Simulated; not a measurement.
# Manganese, diamond under LDA: structure, energy and stiffness

The plan for manganese in the diamond structure: relax it, solve it on a dense k-mesh, switch on spin-orbit coupling, then scale the cell to 7 volumes from 88 to 112 % of the relaxed one and try a fit of the equation of state. The start is antiferromagnetic. The k-meshes are 11×11×11 for the relaxation; 18×18×18 for the dense run; 11×11×11 for spin-orbit coupling; 13×13×13 for the volumes.

Computed with an electronic-structure code (DFT LDA (PW92), plane waves (420 eV) with PAW, scalar-relativistic; the PAW data stem from PBE, with regenerated cores, unless a step says otherwise).

## Step 1: The system as given

The structure is cubic, space group Fd-3m (No. 227). The conventional cell has a = 5.025 Å, b = 5.025 Å, c = 5.025 Å, α = 90.00°, β = 90.00°, γ = 90.00°. Mn (site symmetry -43m) is surrounded by 4 Mn at 2.18 Å.

Structure file:

```cif
data_structure
_symmetry_space_group_name_H-M 'P 1'
_symmetry_Int_Tables_number 1
_cell_length_a 3.5533
_cell_length_b 3.5533
_cell_length_c 3.5533
_cell_angle_alpha 60.000
_cell_angle_beta 60.000
_cell_angle_gamma 60.000
_cell_volume 31.72
loop_
_atom_site_label
_atom_site_type_symbol
_atom_site_fract_x
_atom_site_fract_y
_atom_site_fract_z
_atom_site_occupancy
Mn1 Mn 0.12500 0.12500 0.12500 1
Mn2 Mn 0.87500 0.87500 0.87500 1
```

The atoms start with moments of +3, -3 μB.

## Step 2: Geometry optimisation

The input, input.yaml:

```yaml
crystal:
  lattice:
    - [0.0, 2.5125686141, 2.5125686141]
    - [2.5125686141, 0.0, 2.5125686141]
    - [2.5125686141, 2.5125686141, 0.0]
  atoms:
    - { symbol: Mn, position: [0.125, 0.125, 0.125], spin: 3.0 }
    - { symbol: Mn, position: [0.875, 0.875, 0.875], spin: -3.0 }
hamiltonian:
  xc: lda
  pseudopotentials:
    kind: paw
    paw:
      Mn: "pseudopotentials/Mn.paw"
basis:
  ecutwfc: 420
  fft_grid_basis: typed
kpoints:
  mp_grid: { grid: [11, 11, 11], shift: [0, 0, 0] }
magnetization:
  spin_polarized: true
scf:
  occupations: { method: fermi_dirac, width: 0.05 }
relax:
  max_steps: 60
  f_tol: 0.01
  cell: {}
```

Standard output:

```text
Warning: <dir> the record states the generating functional pbe (its physics header spells it `PBE`), which answers neither for hamiltonian.xc's functional nor for the lda family's — results may be inconsistent (PPs are generated against a specific XC)
Warning: RAYON_NUM_THREADS=2 ignored (pool sized by the plan → 2); use --threads N
Engine: dft, aarch64-unknown-linux-gnu
Pseudopotentials: kind: paw
Pseudopotential: Mn, paw, valence charge 15, recommended cutoff 420 eV (normal), <dir>
Functional definition: SPW92
  exchange = slater_x
  correlation = pw_c
Crystal: 2 atoms, lattice volume = 31.724 Å³
Basis set: ecut = 420 eV, 609 PW (Γ)
Bands: 22, of which v1, the nominal top of the filled ones, is band 15 counted from 1 (14 counted from 0)
Symmetry: 24 space group operations
Space group: F-43m (ITA 216), of the structure as read, at distance tolerance 3.2e-5 Å
Magnetic group: BNS 227.130 (UNI 1632), of the structure as read, at distance tolerance 3.2e-5 Å
k-points: 56 of 1331 (time reversal used)
Non-local potential: Mn, projectors of the file, l = 0: 3, l = 1: 2, l = 2: 3, l = 3: 1
PAW form: soft (Blöchl's): semilocal exchange-correlation on the pseudo side does not see the compensation charge
PAW frozen core: Mn, regenerated for the run's functional, and the local potential with it (the file was generated under x = pbe(κ = 0.804, μ = 0.2195149727645171), c = pbe(β = 0.06672455060314922))
PAW one-centre angular grid: Mn, 590 points (default); XC on 64 Gauss nodes
Initial density: superposition of atomic densities (chi_scale 0.1, normalization cell)
Starting moments: Σ|m| = 6 μB on 2 of 2 sites
Starting magnetic order: antiferromagnet; an inversion exchanges its spin sublattices: spin-degenerate at every k-point
Initial wavefunctions: pseudopotential atomic-orbital guess
Functional: x = slater, c = lda
iter 1 solved again at ethr=2.97e-3 eV; its pass at ethr=3.10e-3 eV (dr2=8.90e-1 eV) is discarded
SCF iter   1: F=—  HF=-7677.446817 eV  |F-HF|=—  |Δ(HF+E_count)|=         —  Δρ=4.36e-2 (↑4.36e-2 ↓4.36e-2)  dr2=8.96e-1  dr2_m=1.45e-1  M=0.000 μB ∫|m|=5.127 μB  β_m=0.30  ethr=2.97e-3  ⟨swp⟩=1.0  Hψ=12873  notcnv=0
Mixer restart at iter 1: flushing history
preconditioner: auto → none  [insulator: Δε(μ)=0.114 eV  Ē_g=6.021 eV  σ=0.050 eV  W_gap=0.50  n_scr=14 (ndim 8)  ℏωp=24.7 eV  f_vac=0.000  D(μ)=0.42/eV (n_scr^D=0)  ε∞_Penn≈17.8]
SCF iter   2: F=—  HF=-7677.559200 eV  |F-HF|=—  |Δ(HF+E_count)|=   1.12e-1  Δρ=1.98e-2 (↑1.98e-2 ↓1.98e-2)  dr2=2.38e-1  dr2_m=4.22e-2  M=-0.000 μB ∫|m|=5.154 μB  β_m=0.34  ethr=2.97e-3  ⟨swp⟩=2.1  Hψ=3986  notcnv=0
preconditioner: auto → Kerker (q_TF=auto, 2.703 Å⁻¹)  [metal: Δε(μ)=0.125 eV  Ē_g=5.915 eV  σ=0.050 eV  W_gap=0.46  n_scr=14 (ndim 8)  ℏωp=24.7 eV  f_vac=0.000  D(μ)=0.48/eV (n_scr^D=0)]
spin=Collinear: Kerker preconditioning applied to the charge; magnetization (m = ρ↑ − ρ↓) channel mixes plain (no charge-response kernel on spin).
SCF iter   3: F=—  HF=-7677.851349 eV  |F-HF|=—  |Δ(HF+E_count)|=         —  Δρ=6.70e-2 (↑6.70e-2 ↓6.70e-2)  dr2=3.48e-1  dr2_m=1.15e0  M=-0.000 μB ∫|m|=4.003 μB  β_m=1.00  ethr=7.95e-4  ⟨swp⟩=2.0  Hψ=3660  notcnv=0  defer=76
Mixer restart at iter 3: flushing history
SCF iter   4: F=—  HF=-7679.709291 eV  |F-HF|=—  |Δ(HF+E_count)|=    1.86e0  Δρ=4.91e-2 (↑4.91e-2 ↓4.91e-2)  dr2=2.26e0  dr2_m=4.42e-2  M=-0.000 μB ∫|m|=4.193 μB  β_m=0.34  ethr=1.67e-4  ⟨swp⟩=3.1  Hψ=5566  notcnv=0  defer=76
SCF iter   5: F=—  HF=-7679.516043 eV  |F-HF|=—  |Δ(HF+E_count)|=   1.93e-1  Δρ=2.50e-2 (↑2.50e-2 ↓2.50e-2)  dr2=3.80e-1  dr2_m=1.11e-1  M=0.000 μB ∫|m|=3.674 μB  β_m=0.40  ethr=1.67e-4  ⟨swp⟩=3.0  Hψ=6308  notcnv=0  defer=94
SCF iter   6: F=—  HF=-7679.606286 eV  |F-HF|=—  |Δ(HF+E_count)|=   9.02e-2  Δρ=2.35e-2 (↑2.35e-2 ↓2.35e-2)  dr2=1.24e-1  dr2_m=1.43e-1  M=0.000 μB ∫|m|=3.430 μB  β_m=0.23  ethr=1.67e-4  ⟨swp⟩=2.8  Hψ=4361  notcnv=0  defer=94
SCF iter   7: F=—  HF=-7679.609936 eV  |F-HF|=—  |Δ(HF+E_count)|=   3.65e-3  Δρ=1.70e-2 (↑1.70e-2 ↓1.70e-2)  dr2=5.66e-2  dr2_m=7.67e-2  M=0.000 μB ∫|m|=3.306 μB  β_m=0.61  ethr=1.67e-4  ⟨swp⟩=2.1  Hψ=3870  notcnv=0  defer=110
SCF iter   8: F=—  HF=-7679.601858 eV  |F-HF|=—  |Δ(HF+E_count)|=   8.08e-3  Δρ=2.17e-3 (↑2.17e-3 ↓2.16e-3)  dr2=2.55e-3  dr2_m=1.02e-3  M=-0.000 μB ∫|m|=3.091 μB  β_m=0.80  ethr=1.67e-4  ⟨swp⟩=2.3  Hψ=4011  notcnv=0  defer=112
SCF iter   9: F=—  HF=-7679.602242 eV  |F-HF|=—  |Δ(HF+E_count)|=   3.84e-4  Δρ=5.12e-4 (↑5.12e-4 ↓5.10e-4)  dr2=2.79e-4  dr2_m=4.93e-6  M=0.000 μB ∫|m|=3.048 μB  β_m=0.90  ethr=8.49e-6  ⟨swp⟩=1.2  Hψ=3344  notcnv=0  defer=112
SCF iter  10: F=—  HF=-7679.602212 eV  |F-HF|=—  |Δ(HF+E_count)|=   2.93e-5  Δρ=1.75e-4 (↑1.67e-4 ↓1.75e-4)  dr2=3.97e-6  dr2_m=7.21e-6  M=-0.000 μB ∫|m|=3.035 μB  β_m=0.95  ethr=9.29e-7  ⟨swp⟩=2.0  Hψ=3246  notcnv=0  defer=118
SCF iter  11: F=—  HF=-7679.602221 eV  |F-HF|=—  |Δ(HF+E_count)|=   8.99e-6  Δρ=7.13e-5 (↑7.13e-5 ↓5.25e-5)  dr2=4.38e-7  dr2_m=1.05e-6  M=0.000 μB ∫|m|=3.039 μB  β_m=0.98  ethr=1.32e-8  ⟨swp⟩=2.0  Hψ=3244  notcnv=0  defer=118
SCF iter  12: F=—  HF=-7679.602221 eV  |F-HF|=—  |Δ(HF+E_count)|=   1.10e-7  Δρ=3.73e-5 (↑3.58e-5 ↓3.73e-5)  dr2=1.39e-6  dr2_m=7.73e-9  M=0.000 μB ∫|m|=3.040 μB  β_m=0.74  ethr=1.46e-9  ⟨swp⟩=2.0  Hψ=3898  notcnv=0  defer=117
SCF iter  13: F=—  HF=-7679.602221 eV  |F-HF|=—  |Δ(HF+E_count)|=   2.35e-7  Δρ=1.04e-5 (↑7.14e-6 ↓1.04e-5)  dr2=5.65e-8  dr2_m=9.55e-9  M=0.000 μB ∫|m|=3.040 μB  β_m=0.72  ethr=1.46e-9  ⟨swp⟩=2.0  Hψ=3761  notcnv=0  defer=118
SCF iter  14: F=-7679.602221 eV  HF=-7679.602221 eV  |F-HF|=3.58e-8  |Δ(HF+E_count)|=   1.27e-9  Δρ=6.93e-6 (↑6.93e-6 ↓6.06e-6)  dr2=4.41e-8  dr2_m=5.31e-10  M=-0.000 μB ∫|m|=3.039 μB  ethr=1.88e-10  ⟨swp⟩=2.0  Hψ=8085  notcnv=0
SCF 1 converged in 14 iterations: F = -7679.602221 eV  dr2 = 4.41e-8
relax step   1: F+E_penalty+E_count = -7679.60222120 eV  Δ(F+E_penalty+E_count) = +0.000e0 eV  max|allowed force component| = 2.035e-16 eV/Å  Δτ_max = 0.0000 Å  P = -10.149 GPa  Ω = 31.724 Å³  (14 SCF iters, dr2 threshold 1.00e-7 eV, accepted)
[... 17 lines left out ...]
relax step   2: F+E_penalty+E_count = -7679.68208129 eV  Δ(F+E_penalty+E_count) = -7.986e-2 eV  max|allowed force component| = 4.811e-16 eV/Å  Δτ_max = 0.0000 Å  P = -6.684 GPa  Ω = 30.232 Å³  energy of the carried Pulay correction = +4.531e-4 eV  (9 SCF iters, dr2 threshold 2.00e-7 eV, accepted)
[... 19 lines left out ...]
relax step   3: F+E_penalty+E_count = -7679.71888228 eV  Δ(F+E_penalty+E_count) = -3.680e-2 eV  max|allowed force component| = 6.846e-16 eV/Å  Δτ_max = 0.0000 Å  P = +3.147 GPa  Ω = 27.720 Å³  energy of the carried Pulay correction = +1.267e-3 eV  (13 SCF iters, dr2 threshold 2.00e-7 eV, accepted)
[... 23 lines left out ...]
relax step   4: F+E_penalty+E_count = -7679.72474875 eV  Δ(F+E_penalty+E_count) = -5.866e-3 eV  max|allowed force component| = 9.437e-16 eV/Å  Δτ_max = 0.0000 Å  P = +0.008 GPa  Ω = 28.359 Å³  energy of the carried Pulay correction = +1.054e-3 eV  (16 SCF iters, dr2 threshold 2.00e-7 eV, accepted)
[... 16 lines left out ...]
relax step   5: F+E_penalty+E_count = -7679.72401537 eV  Δ(F+E_penalty+E_count) = +7.334e-4 eV  max|allowed force component| = 9.807e-16 eV/Å  Δτ_max = 0.0000 Å  P = -0.013 GPa  Ω = 28.359 Å³  stress off target by 1.29e-2 GPa  SCF on the basis re-selected at this cell (its energy is not comparable with the rows above)  (12 SCF iters)
basis re-selected at this cell: Δ(F+E_penalty+E_count) = +7.334e-4 eV, ΔP = -0.021 GPa vs the last step (what re-selecting the basis moved, of the pressure what is left beyond the Pulay correction that the steps carried, after the strain that the cell walked since its last selection, with what the two solves' SCF thresholds leave and, on support functions, any second-order correction that the steps lacked; it is no measure of the basis error at this ecutwfc). This SCF's stress stands 1.29e-2 GPa from its target on what of the cell is left free (relax.cell.stress_tol is 5.00e-2 GPa) and its largest allowed force component is 9.81e-16 eV/Å (relax.f_tol is 1.00e-2 eV/Å): within both
SCF converged after 12 iterations
Magnetization: -0.0000 μB (15.0000 up, 15.0000 down)
Absolute magnetization: 1.1853 μB (∫|ρ↑−ρ↓|, with the PAW one-centre terms)
Spin contamination: 0.1517 ħ² per cell (⟨S²⟩ above its minimum at these occupations)
Per-site moments (μB) at R_I (Å): [(0.5282897840062076, 0.8646552588007033), (-0.5282898365218966, 0.8646552588007033)]
Free energy (F): -7679.724015 eV
Harris-Foulkes:  -7679.724015 eV  (|F-HF|=1.82e-12)
Internal energy: -7679.712215 eV  (E = F + TS)
E sigma→0 (E₀):  -7679.718115 eV
Entropy (-TS):   -0.011800 eV (-5.900 meV/atom)
Fermi energy:    13.894342 eV
--- Per-component energies (eV) ---
  E_band       = -489.409482
  E_kinetic    = 622.341727
  E_local      = -4241.027532  (includes V_loc(G=0)·N_el)
  E_nonlocal   = 491.505737
  E_hartree    = 1765.083323
  E_xc         = -228.238851
  E_vxc        = -293.763097  (∫ρ·V_xc dr)
  E_paw        = -2484.801296  (= ΣΔE_a)
  E_vpaw       = -598.632864  (= ΣTr[D̂ρ^β])
  E_aug_tail   = -0.000021  (compensation charges beyond the density's cutoff)
  E_ewald      = -3605.343209
  E_core_change = 0.767906  (= ΣΔE_core)
  E_smearing   = -0.011800  (= −TS)
  E_closure    = -0.000000  (closes the sum)
  Σ components = -7679.724015   (vs F -7679.724015, Δ=0.00e0)
--- Forces (eV/Å), atoms counted from 1 ---
  atom   1  Mn     0.00000000    -0.00000000    -0.00000000
  atom   2  Mn    -0.00000000     0.00000000     0.00000000
  max |Σ_I F_I| component: 3.70e-17 eV/Å
--- Stress (GPa, compression-positive) ---
       -0.012924       0.000000       0.000000
        0.000000      -0.012924       0.000000
        0.000000       0.000000      -0.012924
  P = ⅓ Tr σ = -0.0129 GPa (-0.129 kbar)
--- Relaxed structure (4 steps of the walk, 4 accepted, 1 SCFs on fresh bases) ---
  F+E_penalty+E_count = -7679.72401537 eV   max|allowed force component| = 9.807e-16 eV/Å   (the final SCF, on the basis selected at the relaxed cell)
  cell:  # Å, volume = 28.3593 Å³
    - [-5.124705992327705e-33, 2.420407012968783, 2.420407012968783]
    - [2.420407012968783, -5.4985607682258136e-33, 2.420407012968783]
    - [2.420407012968783, 2.420407012968783, -9.218182593502343e-33]
  atoms:
    - { symbol: Mn, position: [0.12499999999999999, 0.12499999999999999, 0.12499999999999999] }
    - { symbol: Mn, position: [0.8749999999999999, 0.8749999999999999, 0.8749999999999999] }
```

Wall time 27 s (2 threads of Arm Neoverse V1, shared host); peak memory 0.36 GiB.

Step by step:

```
step  energy change (meV/atom)  largest force (eV/Å)  pressure (GPa)  volume (Å³/atom)
   1                      0.00                0.0000          -10.15            15.862
   2                    -39.93                0.0000           -6.68            15.116
   3                    -58.33                0.0000            3.15            13.860
   4                    -61.26                0.0000            0.01            14.180
   5                    -60.90                0.0000           -0.01            14.180
```

Steps that repeat a cell are solved on a basis chosen anew, so their changes of energy are no gain of the relaxation.

Changes in the cell that was computed:

|  | before | after | change |
| --- | --- | --- | --- |
| a (Å) | 3.553 | 3.423 | -3.7 % |
| b (Å) | 3.553 | 3.423 | -3.7 % |
| c (Å) | 3.553 | 3.423 | -3.7 % |
| volume (Å³/atom) | 15.862 | 14.180 | -10.6 % |
| shortest distance (Å) | 2.176 | 2.096 | -3.7 % |
| space group (spins left aside) | Fd-3m | Fd-3m | same |

## Step 3: Single point on a dense mesh

The input, input.yaml:

```yaml
crystal:
  lattice:
    - [0.0, 2.420407013, 2.420407013]
    - [2.420407013, 0.0, 2.420407013]
    - [2.420407013, 2.420407013, 0.0]
  atoms:
    - { symbol: Mn, position: [0.125, 0.125, 0.125], spin: 0.528 }
    - { symbol: Mn, position: [0.875, 0.875, 0.875], spin: -0.528 }
hamiltonian:
  xc: lda
  pseudopotentials:
    kind: paw
    paw:
      Mn: "pseudopotentials/Mn.paw"
basis:
  ecutwfc: 420
  fft_grid_basis: typed
kpoints:
  mp_grid: { grid: [18, 18, 18], shift: [0, 0, 0] }
magnetization:
  spin_polarized: true
scf:
  occupations: { method: fermi_dirac, width: 0.05 }
```

Standard output, cut to the lines that bear on the results:

```text
Warning: <dir> the record states the generating functional pbe (its physics header spells it `PBE`), which answers neither for hamiltonian.xc's functional nor for the lda family's — results may be inconsistent (PPs are generated against a specific XC)
Warning: RAYON_NUM_THREADS=2 ignored (pool sized by the plan → 2); use --threads N
[...]
[... 3 set-up lines as earlier in the session ...]
[...]
Crystal: 2 atoms, lattice volume = 28.359 Å³
Basis set: ecut = 420 eV, 537 PW (Γ)
[...]
SCF converged after 14 iterations
Magnetization: -0.0000 μB (15.0000 up, 15.0000 down)
Absolute magnetization: 1.1915 μB (∫|ρ↑−ρ↓|, with the PAW one-centre terms)
Spin contamination: 0.1539 ħ² per cell (⟨S²⟩ above its minimum at these occupations)
Per-site moments (μB) at R_I (Å): [(0.5310037100029955, 0.864655258811855), (-0.53101053868874, 0.864655258811855)]
Free energy (F): -7679.723945 eV
[...]
E sigma→0 (E₀):  -7679.718030 eV
Entropy (-TS):   -0.011829 eV (-5.915 meV/atom)
Fermi energy:    13.884623 eV
[...]
```

Run time: 16 s. Hardware: 2 threads of Arm Neoverse V1, shared host; peak memory 0.49 GiB.

## Step 4: Spin-orbit coupling switched on

The input, input.yaml:

```yaml
crystal:
  lattice:
    - [0.0, 2.420407013, 2.420407013]
    - [2.420407013, 0.0, 2.420407013]
    - [2.420407013, 2.420407013, 0.0]
  atoms:
    - { symbol: Mn, position: [0.125, 0.125, 0.125], spin: 0.531, spin_axis: [0, 0, 1] }
    - { symbol: Mn, position: [0.875, 0.875, 0.875], spin: -0.531, spin_axis: [0, 0, 1] }
hamiltonian:
  xc: lda
  pseudopotentials:
    kind: paw_fr
    paw:
      Mn: "pseudopotentials/Mn.paw"
basis:
  ecutwfc: 420
  fft_grid_basis: typed
kpoints:
  mp_grid: { grid: [11, 11, 11], shift: [0, 0, 0] }
magnetization:
  noncollinear: true
  spin_orbit: true
scf:
  occupations: { method: fermi_dirac, width: 0.05 }
```

Standard output, cut to the lines that bear on the results:

```text
Warning: <dir> the record states the generating functional pbe (its physics header spells it `PBE`), which answers neither for hamiltonian.xc's functional nor for the lda family's — results may be inconsistent (PPs are generated against a specific XC)
Warning: RAYON_NUM_THREADS=2 ignored (pool sized by the plan → 2); use --threads N
[...]
Pseudopotentials: kind: paw_fr
Pseudopotential: Mn, paw_fr, valence charge 15, recommended cutoff 420 eV (normal), <dir>
[... 1 set-up line as earlier in the session ...]
[...]
Crystal: 2 atoms, lattice volume = 28.359 Å³
Basis set: ecut = 420 eV, 537 PW (Γ)
[...]
SCF converged after 16 iterations
Magnetization: |M| = 0.0000 μB,  M = (+0.0000, +0.0000, +0.0000) μB
Absolute magnetization: 1.1654 μB (∫|m|, with the PAW one-centre terms)
  site 0: m = (+0.0000, -0.0000, +0.5193) μB, |m| = 0.5193 μB  (R = 0.86 Å)
  site 1: m = (+0.0000, -0.0000, -0.5193) μB, |m| = 0.5193 μB  (R = 0.86 Å)
Free energy (F): -7680.021538 eV
[...]
E sigma→0 (E₀):  -7680.015662 eV
Entropy (-TS):   -0.011753 eV (-5.876 meV/atom)
Fermi energy:    13.893733 eV
[...]
```

Run time: 45 s. Hardware: 2 threads of Arm Neoverse V1, shared host; peak memory 0.66 GiB.

Side by side:

```
                          scalar-relativistic      with spin-orbit coupling
         k-mesh                      18×18×18                      11×11×11
gap on the mesh  none (levels filled in part)  none (levels filled in part)
 magnetic state             antiferromagnetic             antiferromagnetic
```

The meshes differ, so small differences between the columns need not come from spin-orbit coupling.

## Step 5: The cell scaled to 88 % of its volume

The input, input.yaml:

```yaml
crystal:
  lattice:
    - [0.0, 2.3194372448, 2.3194372448]
    - [2.3194372448, 0.0, 2.3194372448]
    - [2.3194372448, 2.3194372448, 0.0]
  atoms:
    - { symbol: Mn, position: [0.125, 0.125, 0.125], spin: 0.531 }
    - { symbol: Mn, position: [0.875, 0.875, 0.875], spin: -0.531 }
hamiltonian:
  xc: lda
  pseudopotentials:
    kind: paw
    paw:
      Mn: "pseudopotentials/Mn.paw"
basis:
  ecutwfc: 420
  fft_grid_basis: typed
kpoints:
  mp_grid: { grid: [13, 13, 13], shift: [0, 0, 0] }
magnetization:
  spin_polarized: true
scf:
  occupations: { method: fermi_dirac, width: 0.05 }
  lower_state_search: "off"
output:
  stress: true
```

Standard output, cut to the lines that bear on the results:

```text
Warning: <dir> the record states the generating functional pbe (its physics header spells it `PBE`), which answers neither for hamiltonian.xc's functional nor for the lda family's — results may be inconsistent (PPs are generated against a specific XC)
Warning: RAYON_NUM_THREADS=2 ignored (pool sized by the plan → 2); use --threads N
[...]
[... 3 set-up lines as earlier in the session ...]
[...]
Crystal: 2 atoms, lattice volume = 24.956 Å³
Basis set: ecut = 420 eV, 531 PW (Γ)
Bands: 20, of which v1, the nominal top of the filled ones, is band 15 counted from 1 (14 counted from 0)
[... 1 set-up line as earlier in the session ...]
[...]
WARN: the starting moments were not kept: the SCF closed with an absolute magnetisation of 3.1e-5 μB, where they sum to 1.062 μB in size (2 sites). That is at most 0.1 of that sum. Measured as dr2_m measures the in/out step, that magnetisation stands 6.9e-10 eV from none, at or under the [...]
SCF converged after 25 iterations
Magnetization: 0.0000 μB (15.0000 up, 15.0000 down)
Absolute magnetization: 0.0000 μB (∫|ρ↑−ρ↓|, with the PAW one-centre terms)
Spin contamination: 0.0000 ħ² per cell (⟨S²⟩ above its minimum at these occupations)
Per-site moments (μB) at R_I (Å): [(1.4839937834016176e-5, 0.8285852752982417), (-1.3226697628701006e-5, 0.8285852752982417)]
Free energy (F): -7679.478652 eV
[...]
E sigma→0 (E₀):  -7679.471246 eV
Entropy (-TS):   -0.014811 eV (-7.406 meV/atom)
Fermi energy:    16.371127 eV
[...]
--- Stress (GPa, compression-positive) ---
       26.893239       0.000000       0.000000
       -0.000000      26.893239      -0.000000
        0.000000      -0.000000      26.893239
  P = ⅓ Tr σ = 26.8932 GPa (268.932 kbar)
```

Run time: 13 s. Hardware: 2 threads of Arm Neoverse V1, shared host; peak memory 0.34 GiB.

(Part 1 of 2 ends here.)
